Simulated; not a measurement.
# Nb2Al3: a trial structure relaxed, part 2 of 2

The task: take a trial cell of Nb2Al3 to zero force and stress.

DFT PBE, scalar-relativistic, plane waves, PAW.

### Step 5. Relaxation on the finer mesh

The end of the coarse run is made exact in the group found at a tolerance of 0.06 Å and reduced to its primitive cell.

Contents of input.yaml:

```yaml
crystal:
  lattice:
    - [2.9255919992, 0.0, 0.0]
    - [-1.4627959996, 2.5336369924, 0.0]
    - [0.0, 0.0, 11.7060273453]
  atoms:
    - { symbol: Al, position: [0.3333333333, 0.6666666667, 0.1900411352] }
    - { symbol: Al, position: [0.0, 0.0, 0.3845268332] }
    - { symbol: Al, position: [0.3333333333, 0.6666666667, 0.5817151192] }
    - { symbol: Nb, position: [0.0, 0.0, 0.9961643215] }
    - { symbol: Nb, position: [0.6666666667, 0.3333333333, 0.7767505409] }
basis:
  ecutwfc: 420
kpoints:
  mp_grid: { grid: [12, 12, 4] }
hamiltonian:
  xc: pbe
scf:
  occupations: { method: gaussian, width: 0.1 }
output:
  forces: true
  stress: true
  eigenvalues: true
relax:
  adjacent_minimum: "off"
  f_tol: 0.01
  max_steps: 80
  cell: { stress_tol: 0.05 }
```

Started as:

```console
dft run input.yaml --threads 1 --pin off --max-ram 2560MiB --backend cpu --events-out ev --progress --plain --runs-dir out
```

The log of the run:

```text
Warning: RAYON_NUM_THREADS=1 ignored (pool sized by the plan → 1); use --threads N
Engine: dft, x86_64-unknown-linux-gnu
Pseudopotentials: kind: paw
Pseudopotential: Al, paw, valence charge 3, recommended cutoff 420 eV (normal), Al.paw
Pseudopotential: Nb, paw, valence charge 13, recommended cutoff 420 eV (normal), Nb.paw
Functional definition: PBE
  parameter kappa = 0.804
  parameter beta = 0.06672455060314922
  exchange = pbe_x(kappa = kappa, mu = beta*pi^2/3)
  correlation = pbe_c(beta = beta)
Crystal: 5 atoms, lattice volume = 86.770 Å³
Basis set: ecut = 420 eV, 1695 PW (Γ), exchange–correlation on 40×40×160 points (8 copies of the dense FFT grid, shifted against one another)
Bands: 23, of which v1, the nominal top of the filled ones, is band 18 counted from 1 (17 counted from 0)
Symmetry: 6 space group operations
Space group: P3m1 (ITA 156), of the structure as read, at distance tolerance 4.4e-5 Å
k-points: 69 of 576 (time reversal used)
Non-local potential: Al, projectors of the file, l = 0: 2, l = 1: 2, l = 2: 1
Non-local potential: Nb, projectors of the file, l = 0: 3, l = 1: 2, l = 2: 2, l = 3: 1
PAW form: soft (Blöchl's): semilocal exchange-correlation on the pseudo side does not see the compensation charge
PAW one-centre angular grid: Al, 110 points (default); XC on 64 Gauss nodes
PAW one-centre angular grid: Nb, 590 points (default); XC on 64 Gauss nodes
Initial density: superposition of atomic densities (neutral atoms: chi_scale 0, normalization atom), corrected by the library's trained network
Initial wavefunctions: pseudopotential atomic-orbital guess
Functional: x = pbe(κ = 0.804, μ = 0.2195149727645171), c = pbe(β = 0.06672455060314922)
SCF iter   1: F=—  HF=-10717.031318 eV  |F-HF|=—  |Δ(HF+E_count)|=         —  Δρ=6.24e-3  dr2=4.74e-1  ethr=1.77e-3  ⟨swp⟩=5.7  Hψ=7777  notcnv=0
preconditioner: auto → none  [metal: Δε(μ)=0.051 eV  Ē_g=4.680 eV  σ=0.100 eV  W_gap=0.28  n_scr=8 (ndim 8)  ℏωp=17.4 eV  f_vac=0.000  D(μ)=3.02/eV (n_scr^D=14)  sad-step TF]
SCF iter   2: F=—  HF=-10717.026223 eV  |F-HF|=—  |Δ(HF+E_count)|=   5.09e-3  Δρ=5.48e-3  dr2=4.05e-1  ethr=1.35e-3  ⟨swp⟩=1.0  Hψ=2139  notcnv=0
SCF iter   3: F=—  HF=-10717.024400 eV  |F-HF|=—  |Δ(HF+E_count)|=   1.82e-3  Δρ=4.35e-3  dr2=3.84e-1  ethr=1.16e-3  ⟨swp⟩=2.0  Hψ=2007  notcnv=0  defer=1
SCF iter   4: F=—  HF=-10717.008197 eV  |F-HF|=—  |Δ(HF+E_count)|=   1.62e-2  Δρ=1.71e-3  dr2=3.68e-2  ethr=1.10e-3  ⟨swp⟩=1.0  Hψ=2121  notcnv=0  defer=8
SCF iter   5: F=—  HF=-10717.006390 eV  |F-HF|=—  |Δ(HF+E_count)|=   1.81e-3  Δρ=4.36e-4  dr2=1.03e-3  ethr=1.05e-4  ⟨swp⟩=1.0  Hψ=1551  notcnv=0  defer=12
SCF iter   6: F=—  HF=-10717.006369 eV  |F-HF|=—  |Δ(HF+E_count)|=   2.04e-5  Δρ=1.99e-4  dr2=6.04e-4  ethr=2.95e-6  ⟨swp⟩=1.5  Hψ=1623  notcnv=0  defer=12
SCF iter   7: F=—  HF=-10717.006337 eV  |F-HF|=—  |Δ(HF+E_count)|=   3.17e-5  Δρ=7.25e-5  dr2=1.95e-5  ethr=1.72e-6  ⟨swp⟩=1.4  Hψ=1609  notcnv=0  defer=12
SCF iter   8: F=—  HF=-10717.006341 eV  |F-HF|=—  |Δ(HF+E_count)|=   3.79e-6  Δρ=2.19e-5  dr2=4.67e-7  ethr=5.56e-8  ⟨swp⟩=1.9  Hψ=1848  notcnv=0  defer=11
SCF iter   9: F=-10717.006341 eV  HF=-10717.006341 eV  |F-HF|=3.81e-8  |Δ(HF+E_count)|=   6.92e-8  Δρ=9.14e-6  dr2=7.62e-8  ethr=2.86e-10  ⟨swp⟩=7.2  Hψ=6381  notcnv=0
SCF 1 converged in 9 iterations: F = -10717.006341 eV  dr2 = 7.62e-8
relax step   1: F+E_penalty+E_count = -10717.00634131 eV  Δ(F+E_penalty+E_count) = +0.000e0 eV  max|allowed force component| = 1.196e-1 eV/Å  Δτ_max = 0.0000 Å  P = -0.098 GPa  Ω = 86.770 Å³  (9 SCF iters, dr2 threshold 1.00e-7 eV, accepted)
Crystal: 5 atoms, lattice volume = 86.986 Å³
Initial density: handed on by an earlier stage of this run
Initial wavefunctions: those handed on with the density
iter 1 solved again at ethr=8.08e-4 eV; its pass at ethr=3.10e-3 eV (dr2=2.83e-1 eV) is discarded
SCF iter   1: F=—  HF=-10717.008490 eV  |F-HF|=—  |Δ(HF+E_count)|=         —  Δρ=5.26e-3  dr2=2.85e-1  ethr=8.08e-4  ⟨swp⟩=1.0  Hψ=8047  notcnv=0
preconditioner: auto → none  [metal: Δε(μ)=0.013 eV  Ē_g=4.710 eV  σ=0.100 eV  W_gap=0.08  n_scr=8 (ndim 8)  ℏωp=17.4 eV  f_vac=0.000  D(μ)=3.94/eV (n_scr^D=40)]
SCF iter   2: F=—  HF=-10717.008868 eV  |F-HF|=—  |Δ(HF+E_count)|=   3.78e-4  Δρ=3.75e-3  dr2=2.63e-1  ethr=8.08e-4  ⟨swp⟩=2.0  Hψ=2051  notcnv=0
SCF iter   3: F=—  HF=-10716.996043 eV  |F-HF|=—  |Δ(HF+E_count)|=   1.28e-2  Δρ=1.79e-3  dr2=1.87e-3  ethr=7.50e-4  ⟨swp⟩=1.0  Hψ=2083  notcnv=0
SCF iter   4: F=—  HF=-10716.995912 eV  |F-HF|=—  |Δ(HF+E_count)|=   1.31e-4  Δρ=3.69e-4  dr2=2.34e-4  ethr=5.34e-6  ⟨swp⟩=2.4  Hψ=2253  notcnv=0
SCF iter   5: F=—  HF=-10716.995956 eV  |F-HF|=—  |Δ(HF+E_count)|=   4.45e-5  Δρ=1.93e-4  dr2=4.00e-4  ethr=6.69e-7  ⟨swp⟩=2.0  Hψ=2069  notcnv=0
SCF iter   6: F=—  HF=-10716.995927 eV  |F-HF|=—  |Δ(HF+E_count)|=   2.90e-5  Δρ=5.94e-5  dr2=9.51e-6  ethr=6.69e-7  ⟨swp⟩=1.9  Hψ=1866  notcnv=0
SCF iter   7: F=—  HF=-10716.995927 eV  |F-HF|=—  |Δ(HF+E_count)|=   6.19e-8  Δρ=2.24e-5  dr2=7.40e-7  ethr=2.72e-8  ⟨swp⟩=1.4  Hψ=1680  notcnv=0
SCF iter   8: F=-10716.995927 eV  HF=-10716.995927 eV  |F-HF|=7.89e-8  |Δ(HF+E_count)|=   6.45e-8  Δρ=1.05e-5  dr2=1.14e-7  ethr=1.43e-9  ⟨swp⟩=6.6  Hψ=5742  notcnv=0
SCF 2 converged in 8 iterations: F = -10716.995927 eV  dr2 = 1.14e-7
relax step   2: F+E_penalty+E_count = -10716.99592710 eV  Δ(F+E_penalty+E_count) = +1.041e-2 eV  max|allowed force component| = 3.297e-1 eV/Å  Δτ_max = 0.0465 Å  P = -0.870 GPa  Ω = 86.986 Å³  energy of the carried Pulay correction = -6.720e-5 eV  (8 SCF iters, dr2 threshold 5.00e-7 eV, rejected (line search))
Crystal: 5 atoms, lattice volume = 86.602 Å³
Basis set: ecut = 420 eV, 1683 PW (Γ), exchange–correlation on 40×40×160 points (8 copies of the dense FFT grid, shifted against one another)
iter 1 solved again at ethr=3.26e-4 eV; its pass at ethr=3.10e-3 eV (dr2=1.14e-1 eV) is discarded
SCF iter   1: F=—  HF=-10717.014531 eV  |F-HF|=—  |Δ(HF+E_count)|=         —  Δρ=3.69e-3  dr2=1.16e-1  ethr=3.26e-4  ⟨swp⟩=1.0  Hψ=7744  notcnv=0
preconditioner: auto → none  [metal: Δε(μ)=0.015 eV  Ē_g=4.690 eV  σ=0.100 eV  W_gap=0.09  n_scr=8 (ndim 8)  ℏωp=17.4 eV  f_vac=0.000  D(μ)=3.46/eV (n_scr^D=26)]
SCF iter   2: F=—  HF=-10717.014637 eV  |F-HF|=—  |Δ(HF+E_count)|=   1.05e-4  Δρ=2.52e-3  dr2=1.05e-1  ethr=3.26e-4  ⟨swp⟩=1.8  Hψ=1760  notcnv=0
SCF iter   3: F=—  HF=-10717.009368 eV  |F-HF|=—  |Δ(HF+E_count)|=   5.27e-3  Δρ=1.29e-3  dr2=1.10e-3  ethr=3.01e-4  ⟨swp⟩=1.0  Hψ=1635  notcnv=0
SCF iter   4: F=—  HF=-10717.009357 eV  |F-HF|=—  |Δ(HF+E_count)|=   1.12e-5  Δρ=2.51e-4  dr2=6.49e-5  ethr=3.15e-6  ⟨swp⟩=1.9  Hψ=2306  notcnv=0
SCF iter   5: F=—  HF=-10717.009381 eV  |F-HF|=—  |Δ(HF+E_count)|=   2.47e-5  Δρ=1.22e-4  dr2=7.08e-5  ethr=1.85e-7  ⟨swp⟩=2.0  Hψ=2479  notcnv=0
SCF iter   6: F=—  HF=-10717.009369 eV  |F-HF|=—  |Δ(HF+E_count)|=   1.22e-5  Δρ=2.85e-5  dr2=1.50e-6  ethr=1.85e-7  ⟨swp⟩=2.0  Hψ=2058  notcnv=0
SCF iter   7: F=—  HF=-10717.009369 eV  |F-HF|=—  |Δ(HF+E_count)|=   2.61e-7  Δρ=1.56e-5  dr2=3.07e-6  ethr=4.30e-9  ⟨swp⟩=2.0  Hψ=2087  notcnv=0
SCF iter   8: F=—  HF=-10717.009369 eV  |F-HF|=—  |Δ(HF+E_count)|=   2.02e-7  Δρ=4.83e-6  dr2=8.96e-9  ethr=4.30e-9  ⟨swp⟩=1.8  Hψ=1782  notcnv=0
SCF iter   9: F=—  HF=-10717.009369 eV  |F-HF|=—  |Δ(HF+E_count)|=   1.07e-9  Δρ=7.92e-7  dr2=7.89e-10  ethr=2.56e-11  ⟨swp⟩=2.1  Hψ=2176  notcnv=0
SCF iter  10: F=-10717.009369 eV  HF=-10717.009369 eV  |F-HF|=2.18e-11  |Δ(HF+E_count)|=  5.09e-11  Δρ=2.43e-7  dr2=4.10e-11  ethr=1.00e-12  ⟨swp⟩=4.4  Hψ=6414  notcnv=0
SCF 3 converged in 10 iterations: F = -10717.009369 eV  dr2 = 4.10e-11
relax step   3: F+E_penalty+E_count = -10717.00936923 eV  Δ(F+E_penalty+E_count) = -3.028e-3 eV  max|allowed force component| = 5.756e-3 eV/Å  Δτ_max = 0.0219 Å  P = -0.106 GPa  Ω = 86.602 Å³  energy of the carried Pulay correction = +5.201e-5 eV  (10 SCF iters, accepted)
Crystal: 5 atoms, lattice volume = 86.456 Å³
iter 1 solved again at ethr=1.43e-7 eV; its pass at ethr=3.10e-3 eV (dr2=4.99e-5 eV) is discarded
SCF iter   1: F=—  HF=-10717.009425 eV  |F-HF|=—  |Δ(HF+E_count)|=         —  Δρ=1.07e-4  dr2=5.13e-5  ethr=1.43e-7  ⟨swp⟩=2.1  Hψ=8721  notcnv=0
preconditioner: auto → none  [metal: Δε(μ)=0.005 eV  Ē_g=4.710 eV  σ=0.100 eV  W_gap=0.03  n_scr=8 (ndim 8)  ℏωp=17.4 eV  f_vac=0.000  D(μ)=3.66/eV (n_scr^D=40)]
SCF iter   2: F=—  HF=-10717.009437 eV  |F-HF|=—  |Δ(HF+E_count)|=   1.13e-5  Δρ=6.04e-5  dr2=2.51e-5  ethr=1.43e-7  ⟨swp⟩=2.0  Hψ=2068  notcnv=0
SCF iter   3: F=—  HF=-10717.009435 eV  |F-HF|=—  |Δ(HF+E_count)|=   2.02e-6  Δρ=3.68e-5  dr2=5.08e-6  ethr=7.16e-8  ⟨swp⟩=2.1  Hψ=2035  notcnv=0
SCF iter   4: F=—  HF=-10717.009434 eV  |F-HF|=—  |Δ(HF+E_count)|=   3.67e-7  Δρ=1.49e-5  dr2=5.14e-7  ethr=1.45e-8  ⟨swp⟩=1.0  Hψ=1599  notcnv=0
iter 5 did not close the SCF: its close was put off for the readings that it lacked (scf_convergence_deferred on its scf_iter line)
SCF iter   5: F=-10717.009434 eV  HF=-10717.009434 eV  |F-HF|=6.57e-9  |Δ(HF+E_count)|=   7.37e-8  Δρ=4.22e-6  dr2=1.32e-8  ethr=1.47e-9  ⟨swp⟩=1.8  Hψ=1853  notcnv=0
SCF iter   6: F=-10717.009434 eV  HF=-10717.009434 eV  |F-HF|=3.45e-9  |Δ(HF+E_count)|=   1.21e-9  Δρ=1.64e-6  dr2=4.58e-9  ethr=3.77e-11  ⟨swp⟩=2.0  Hψ=4665  notcnv=0
SCF 4 converged in 6 iterations: F = -10717.009434 eV  dr2 = 4.58e-9
relax step   4: F+E_penalty+E_count = -10717.00943434 eV  Δ(F+E_penalty+E_count) = -6.511e-5 eV  max|allowed force component| = 7.986e-3 eV/Å  Δτ_max = 0.0011 Å  P = +0.093 GPa  Ω = 86.456 Å³  energy of the carried Pulay correction = +9.766e-5 eV  (6 SCF iters, dr2 threshold 8.26e-8 eV, accepted)
Crystal: 5 atoms, lattice volume = 86.520 Å³
iter 1 solved again at ethr=4.30e-8 eV; its pass at ethr=3.10e-3 eV (dr2=1.50e-5 eV) is discarded
SCF iter   1: F=—  HF=-10717.009426 eV  |F-HF|=—  |Δ(HF+E_count)|=         —  Δρ=6.53e-5  dr2=1.55e-5  ethr=4.30e-8  ⟨swp⟩=2.3  Hψ=8710  notcnv=0
preconditioner: auto → none  [metal: Δε(μ)=0.006 eV  Ē_g=4.707 eV  σ=0.100 eV  W_gap=0.04  n_scr=8 (ndim 8)  ℏωp=17.4 eV  f_vac=0.000  D(μ)=3.67/eV (n_scr^D=40)]
SCF iter   2: F=—  HF=-10717.009439 eV  |F-HF|=—  |Δ(HF+E_count)|=   1.38e-5  Δρ=4.46e-5  dr2=1.23e-5  ethr=4.30e-8  ⟨swp⟩=2.0  Hψ=2149  notcnv=0
SCF iter   3: F=—  HF=-10717.009438 eV  |F-HF|=—  |Δ(HF+E_count)|=   1.73e-6  Δρ=2.22e-5  dr2=7.09e-7  ethr=3.51e-8  ⟨swp⟩=2.0  Hψ=2079  notcnv=0
SCF iter   4: F=—  HF=-10717.009438 eV  |F-HF|=—  |Δ(HF+E_count)|=   1.98e-8  Δρ=9.04e-6  dr2=4.73e-7  ethr=2.03e-9  ⟨swp⟩=1.9  Hψ=1902  notcnv=0
iter 5 did not close the SCF: its close was put off for the readings that it lacked (scf_convergence_deferred on its scf_iter line)
SCF iter   5: F=-10717.009438 eV  HF=-10717.009438 eV  |F-HF|=2.24e-9  |Δ(HF+E_count)|=   4.60e-8  Δρ=3.45e-6  dr2=5.84e-9  ethr=1.35e-9  ⟨swp⟩=1.6  Hψ=1755  notcnv=0
SCF iter   6: F=-10717.009438 eV  HF=-10717.009438 eV  |F-HF|=1.96e-9  |Δ(HF+E_count)|=  4.33e-10  Δρ=8.93e-7  dr2=2.25e-9  ethr=1.67e-11  ⟨swp⟩=2.0  Hψ=4772  notcnv=0
SCF 5 converged in 6 iterations: F = -10717.009438 eV  dr2 = 2.25e-9
relax step   5: F+E_penalty+E_count = -10717.00943770 eV  Δ(F+E_penalty+E_count) = -3.357e-6 eV  max|allowed force component| = 7.510e-4 eV/Å  Δτ_max = 0.0006 Å  P = +0.002 GPa  Ω = 86.520 Å³  energy of the carried Pulay correction = +7.753e-5 eV  (6 SCF iters, dr2 threshold 2.55e-8 eV, accepted)
Initial wavefunctions: pseudopotential atomic-orbital guess (no wavefunctions were taken with the density)
iter 1 solved again at ethr=7.74e-7 eV; its pass at ethr=3.10e-3 eV (dr2=2.71e-4 eV) is discarded
SCF iter   1: F=—  HF=-10717.009345 eV  |F-HF|=—  |Δ(HF+E_count)|=         —  Δρ=5.08e-6  dr2=2.44e-8  ethr=7.74e-7  ⟨swp⟩=2.4  Hψ=11306  notcnv=0
eigensolver tolerance schedule: the retry pair's looser diagonalisation over-reported the residual by 11103.65 of it (diagonalisation noise at an unbounded share of the residual, at the tolerance the schedule requests for it); recorded, not acted on — ethr = c·dr2/N_el stays at c = 1.0e-1
preconditioner: auto → none  [metal: Δε(μ)=0.006 eV  Ē_g=4.707 eV  σ=0.100 eV  W_gap=0.04  n_scr=8 (ndim 8)  ℏωp=17.4 eV  f_vac=0.000  D(μ)=3.66/eV (n_scr^D=40)]
SCF iter   2: F=—  HF=-10717.009361 eV  |F-HF|=—  |Δ(HF+E_count)|=   1.58e-5  Δρ=3.13e-6  dr2=4.24e-8  ethr=6.97e-11  ⟨swp⟩=2.5  Hψ=2940  notcnv=0
SCF iter   3: F=—  HF=-10717.009361 eV  |F-HF|=—  |Δ(HF+E_count)|=   3.09e-9  Δρ=1.96e-6  dr2=1.73e-9  ethr=6.97e-11  ⟨swp⟩=2.0  Hψ=1998  notcnv=0
SCF iter   4: F=—  HF=-10717.009361 eV  |F-HF|=—  |Δ(HF+E_count)|=  7.40e-10  Δρ=9.92e-7  dr2=1.83e-9  ethr=4.93e-12  ⟨swp⟩=2.0  Hψ=2131  notcnv=0
SCF iter   5: F=—  HF=-10717.009361 eV  |F-HF|=—  |Δ(HF+E_count)|=  2.53e-10  Δρ=3.93e-7  dr2=5.90e-10  ethr=4.93e-12  ⟨swp⟩=1.7  Hψ=1828  notcnv=0
SCF iter   6: F=-10717.009361 eV  HF=-10717.009361 eV  |F-HF|=1.64e-11  |Δ(HF+E_count)|=  2.36e-11  Δρ=1.10e-7  dr2=2.41e-11  ethr=1.00e-12  ⟨swp⟩=2.9  Hψ=5345  notcnv=0
SCF 6 converged in 6 iterations: F = -10717.009361 eV  dr2 = 2.41e-11
relax step   6: F+E_penalty+E_count = -10717.00936080 eV  Δ(F+E_penalty+E_count) = +7.690e-5 eV  max|allowed force component| = 7.471e-4 eV/Å  Δτ_max = 0.0000 Å  P = +0.001 GPa  Ω = 86.520 Å³  stress off target by 5.56e-3 GPa  SCF on the basis re-selected at this cell (its energy is not comparable with the rows above)  (6 SCF iters)
basis re-selected at this cell: Δ(F+E_penalty+E_count) = +7.690e-5 eV, ΔP = -0.001 GPa vs the last step (what re-selecting the basis moved, of the pressure what is left beyond the Pulay correction that the steps carried, after the strain that the cell walked since its last selection, with what the two solves' SCF thresholds leave and, on support functions, any second-order correction that the steps lacked; it is no measure of the basis error at this ecutwfc). This SCF's stress stands 5.56e-3 GPa from its target on what of the cell is left free (relax.cell.stress_tol is 5.00e-2 GPa) and its largest allowed force component is 7.47e-4 eV/Å (relax.f_tol is 1.00e-2 eV/Å): within both
SCF converged after 6 iterations
Free energy (F): -10717.009361 eV
Harris-Foulkes:  -10717.009361 eV  (|F-HF|=1.64e-11)
Internal energy: -10716.991039 eV  (E = F + TS)
E sigma→0 (E₀):  -10717.000200 eV
Entropy (-TS):   -0.018322 eV (-3.664 meV/atom)
Fermi energy:    11.913710 eV
--- Per-component energies (eV) ---
  E_band       = -225.710326
  E_kinetic    = 856.872810
  E_local      = -4655.814973  (includes V_loc(G=0)·N_el)
  E_nonlocal   = 270.562864
  E_hartree    = 2020.615665
  E_xc         = -470.060350
  E_vxc        = -512.443010  (∫ρ·V_xc dr)
  E_paw        = -7548.796492  (= ΣΔE_a)
  E_vpaw       = -226.119047  (= ΣTr[D̂ρ^β])
  E_aug_tail   = 0.000007  (compensation charges beyond the density's cutoff)
  E_ewald      = -1190.370571
  E_smearing   = -0.018322  (= −TS)
  E_closure    = -0.000000  (closes the sum)
  Σ components = -10717.009361   (vs F -10717.009361, Δ=0.00e0)
--- Forces (eV/Å), atoms counted from 1 ---
  atom   1  Al    -0.00000000     0.00000000    -0.00016959
  atom   2  Al     0.00000000     0.00000000    -0.00015539
  atom   3  Al     0.00000000    -0.00000000     0.00065354
  atom   4  Nb     0.00000000    -0.00000000     0.00041822
  atom   5  Nb    -0.00000000     0.00000000    -0.00074715
  max |Σ_I F_I| component: 3.63e-7 eV/Å
--- Stress (GPa, compression-positive) ---
        0.004548       0.000000       0.000000
        0.000000       0.004548       0.000000
        0.000000       0.000000      -0.005561
  P = ⅓ Tr σ = 0.0012 GPa (0.012 kbar)
--- Band table (eV; the first three rows and the last of 69) ---
  k-point 0: bands = ["-42.6996", "-42.6280", "-19.0637", "-18.5978", "-18.1520", "-18.1520", "-18.0957", "-18.0957", "1.4816", "3.0458", "4.9329", "7.5000", "7.8895", "9.4014", "11.2427", "12.3558", "12.3558", "12.5339", "12.5339", "13.3910", "14.6758", "14.6758", "15.4625"]
  k-point 1: bands = ["-42.6996", "-42.6280", "-19.0637", "-18.5978", "-18.1520", "-18.1520", "-18.0957", "-18.0957", "1.4903", "2.9943", "5.1096", "6.9570", "8.2683", "9.5295", "11.2662", "12.3558", "12.3558", "12.5339", "12.5339", "13.1244", "14.6758", "14.6758", "15.4625"]
  k-point 2: bands = ["-42.6996", "-42.6280", "-19.0637", "-18.5978", "-18.1520", "-18.1520", "-18.0957", "-18.0957", "1.4993", "2.9462", "5.3352", "6.5645", "8.4299", "9.6814", "11.3013", "12.3558", "12.3558", "12.5339", "12.5339", "12.8546", "14.6759", "14.6759", "15.4624"]
  k-point 68: bands = ["-42.4959", "-42.4670", "-18.9458", "-18.9408", "-18.9186", "-18.8215", "-18.5925", "-18.5687", "8.5502", "8.6882", "8.9160", "9.0529", "9.5517", "9.8817", "10.1369", "10.4100", "10.4711", "10.5404", "11.6579", "11.7134", "12.3535", "13.3698", "13.7574"]
--- Relaxed structure (5 steps of the walk, 4 accepted, 1 SCFs on fresh bases) ---
  F+E_penalty+E_count = -10717.00936080 eV   max|allowed force component| = 7.471e-4 eV/Å   (the final SCF, on the basis selected at the relaxed cell)
  cell:  # Å, volume = 86.5203 Å³
    - [2.9253313641972127, -5.4302571792690705e-33, -1.2056025608816562e-18]
    - [-1.4626656820986064, 2.5334112758821736, 6.028012804408205e-19]
    - [-4.823918218653599e-18, -3.802368660349789e-32, 11.67447335753969]
  atoms:
    - { symbol: Al, position: [0.33333333333333326, 0.6666666666666666, 0.19198870812827934] }
    - { symbol: Al, position: [-8.897379193385048e-17, 1.3322676294177102e-17, 0.38426353945690533] }
    - { symbol: Al, position: [0.33333333333333326, 0.6666666666666666, 0.5797827425328147] }
    - { symbol: Nb, position: [-8.830675847211404e-17, 1.3322676294177094e-17, 0.9970271949713241] }
    - { symbol: Nb, position: [0.6666666666666666, 0.33333333333333337, 0.7761357649106763] }
```

Wall time 2 min (1 thread of Intel Xeon at 2.50GHz (Skylake/Cascade Lake), shared host); peak memory 0.43 GiB.

Relaxation path:

```
step  E - E(step 1) (eV/cell)  largest force component (eV/Å)  pressure (GPa)  volume (Å³)
   1                   0.0000                          0.1196           -0.10        86.77
   2                   0.0104                          0.3297           -0.87        86.99
   3                  -0.0030                          0.0058           -0.11        86.60
   4                  -0.0031                          0.0080            0.09        86.46
   5                  -0.0031                          0.0008            0.00        86.52
   6                  -0.0030                          0.0007            0.00        86.52
```

Step 1 is the start. Step 6 repeats the geometry before it on a plane-wave basis chosen anew for that cell, so its energy need not be comparable with the rows above. Step 2 was tried and not accepted.

|  | before | after | change |
| --- | --- | --- | --- |
| a (Å) | 2.926 | 2.925 | 0.0 % |
| b (Å) | 2.926 | 2.925 | 0.0 % |
| c (Å) | 11.706 | 11.674 | -0.3 % |
| volume (Å³/atom) | 17.35 | 17.30 | -0.3 % |
| shortest distance (Å) | 2.829 | 2.809 | -0.7 % |
| space group (0.01 Å) | P3m1 | P3m1 | same |

The run keeps the 6 symmetry operations of the start, so it could not have lowered the symmetry.

### Step 6. Variant: mp_grid.grid [18, 18, 6], dispersion d3bj

Contents of input.yaml:

```yaml
crystal:
  lattice:
    - [2.9253313642, 0.0, 0.0]
    - [-1.4626656821, 2.5334112759, 0.0]
    - [0.0, 0.0, 11.6744733575]
  atoms:
    - { symbol: Al, position: [0.3333333333, 0.6666666667, 0.1919887081] }
    - { symbol: Al, position: [0.0, 0.0, 0.3842635395] }
    - { symbol: Al, position: [0.3333333333, 0.6666666667, 0.5797827425] }
    - { symbol: Nb, position: [0.0, 0.0, 0.997027195] }
    - { symbol: Nb, position: [0.6666666667, 0.3333333333, 0.7761357649] }
basis:
  ecutwfc: 420
kpoints:
  mp_grid: { grid: [18, 18, 6] }
hamiltonian:
  xc: pbe
  dispersion: d3bj
scf:
  occupations: { method: gaussian, width: 0.1 }
output:
  forces: true
  eigenvalues: true
  stress: true
```

Started as:

```console
dft run input.yaml --threads 1 --pin off --max-ram 2560MiB --backend cpu --events-out ev --progress --plain --runs-dir out
```

The log of the run, cut to the lines that bear on the results:

```text
Warning: RAYON_NUM_THREADS=1 ignored (pool sized by the plan → 1); use --threads N
[...]
[... 4 set-up lines as earlier in the session ...]
[...]
Crystal: 5 atoms, lattice volume = 86.520 Å³
[...]
  atom   2  Al     0.00000000    -0.00000000    -0.00371540
  atom   3  Al     0.00000000     0.00000000     0.09213495
  atom   4  Nb     0.00000000     0.00000000    -0.00938554
  atom   5  Nb     0.00000000    -0.00000000    -0.00126617
[...]
--- Stress (GPa, compression-positive) ---
       -4.712506       0.000000       0.000000
        0.000000      -4.712506       0.000000
        0.000000       0.000000      -4.209566
  P = ⅓ Tr σ = -4.5449 GPa (-45.449 kbar)
--- Band table (eV; the first three rows and the last of 202) ---
[... band rows left out ...]
[...]
```

It took 52 s on 1 thread of Intel Xeon at 2.50GHz (Skylake/Cascade Lake), shared host; peak memory 0.58 GiB.

| run | ending | energy change | pressure (GPa) | gap (eV) | force (eV/Å) | cycles | time |
| --- | --- | --- | --- | --- | --- | --- | --- |
| step 5 | converged | 0 | 0.0 | 0.00 | 0.00 | - | 2 min |
| variant | converged | -477.5 meV/atom (dispersion and other settings together) | -4.5 | 0.00 | 0.09 | 9 | 52 s |

Changing the k-point mesh and dispersion term moves the energy by -477.5 meV/atom, and the pressure goes from 0.0 to -4.5 GPa and the largest force goes from 0.00 to 0.09 eV/Å.

### Step 7. Results

The summary covers parts 1 to 2. Changes of volume or cell count from the first structure of part 1.

| quantity | value |
| --- | --- |
| symmetry at the end (tolerance 0.05 Å) | space group P3m1 (No. 156) |
| conventional cell | a = 2.925 Å, b = 2.925 Å, c = 11.674 Å, α = 90.00°, β = 90.00°, γ = 120.00° |
| volume | 17.30 Å³/atom |
| energy over the elements | +0.02 eV/atom |
| gap on the mesh | none (metal) |

**Reading.** The space group P3m1 (No. 156) is kept, and the volume per atom shrinks by 40.3 % from the first guess. The formation energy of this structure is too near zero to say whether it is bound against the elements. No finished test with a distortion of lower symmetry is shown, so the end may be a saddle point. Other magnetic orders were not searched.
